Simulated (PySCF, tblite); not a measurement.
**C6H8AsN: geometry, infrared bands and NMR shifts**

What infrared bands and NMR shifts should C6H8AsN (`N#C[C@@H]1C=CC[AsH]C1`) show?

The runs use tblite 0.8.0 and PySCF 2.14.0, with density-fitted response routines of our own; the level of theory stands in each step. All values are computed, except where a source is named. Atoms are numbered from 0 throughout.

## Step 1: The molecule as given

16 atoms, charge 0, multiplicity 1; geometry from: force field or distance geometry start.

Bonds of the start (Å): N0–C1 1.17, C1–C2 1.46, C2–C3 1.52, C3–C4 1.34, C4–C5 1.51, C5–As6 1.98, As6–C7 2.00, C7–C2 1.53, C2–H8 1.11, C3–H9 1.08, C4–H10 1.08, C5–H11 1.11, C5–H12 1.10, As6–H13 1.56, C7–H14 1.11, C7–H15 1.12.

## Step 2: Geometry optimisation with GFN2-xTB

Job settings and geometry (Å):

```
{"job": {"kind": "relax", "xc": "GFN2-xTB", "basis": "xTB"}, "charge": 0, "multiplicity": 1}
N      3.639000    -0.162000    -0.479100
C      2.468200    -0.164300    -0.496400
C      1.012000    -0.185200    -0.494500
C      0.468000     1.138500     0.009800
C     -0.849900     1.361800     0.093100
C     -1.852200     0.346900    -0.387200
As    -1.503800    -1.419600     0.434400
C      0.490400    -1.339500     0.362000
H      0.678200    -0.327600    -1.548500
H      1.147500     1.899800     0.373800
H     -1.206600     2.302000     0.495200
H     -2.875800     0.676100    -0.115400
H     -1.792100     0.252100    -1.478900
H     -1.541500    -0.814000     1.876000
H      0.840900    -2.297600    -0.064300
H      0.870000    -1.258500     1.408700
```

Started as:

```sh
> OMP_NUM_THREADS=1 python probes_run.py task.json out
```

This one command runs all jobs of the session in turn.

**Question.** This job is followed by: GFN2-xTB harmonic vibrations, gas phase; GIAO PBE0/pcSseg-1 NMR shielding, non-relativistic, gas phase. What will the session give for the following? strongest single infrared mode (GFN2-xTB); zero-point energy (GFN2-xTB); 13C shifts against TMS (PBE0/pcSseg-1); 1H shifts against TMS (PBE0/pcSseg-1); 15N shifts against NH3 (PBE0/pcSseg-1); 75As shifts against AsH3 (PBE0/pcSseg-1).

**Answer**, as computed:

| quantity | value |
| --- | --- |
| strongest single infrared mode (GFN2-xTB) | 1891 cm⁻¹, 727 km/mol |
| zero-point energy (GFN2-xTB) | 75.0 kcal/mol |
| 13C shifts against TMS (PBE0/pcSseg-1) | 142.7, 135.9, 127.5, 26.4, 25.4, 20.8 ppm |
| 1H shifts against TMS (PBE0/pcSseg-1) | 6.76, 6.26, 3.06, 2.37, 2.37, 2.25, 1.77, 1.57 ppm |
| 15N shifts against NH3 (PBE0/pcSseg-1) | 298.6 ppm |
| 75As shifts against AsH3 (PBE0/pcSseg-1) | 484 ppm |

In words: The optimisation took 49 steps and gained 0.144 eV; among the close pairs (by a distance rule), As6–H13 changed most, from 1.564 to 1.509 Å. No mode is imaginary among the 42: a minimum at this level. The strongest single mode, at 1891 cm⁻¹, moves mainly H13. GFN2-xTB is a fitted tight-binding method: band positions and strengths are rough. Its intensities can rank the bands wrongly. At PBE0/pcSseg-1: The largest span, 481 ppm, is at N0, where the paramagnetic term is -371 ppm. Spin-orbit coupling is left out, which matters for shieldings and couplings at and beside the heavy atoms.

Wall time with 16 atoms in the input: PBE0/pcSseg-1 NMR shielding in PySCF, 70 s, on one thread of Arm Neoverse N1. Time covers all that its run computed. The hosts were shared, so times are rough.
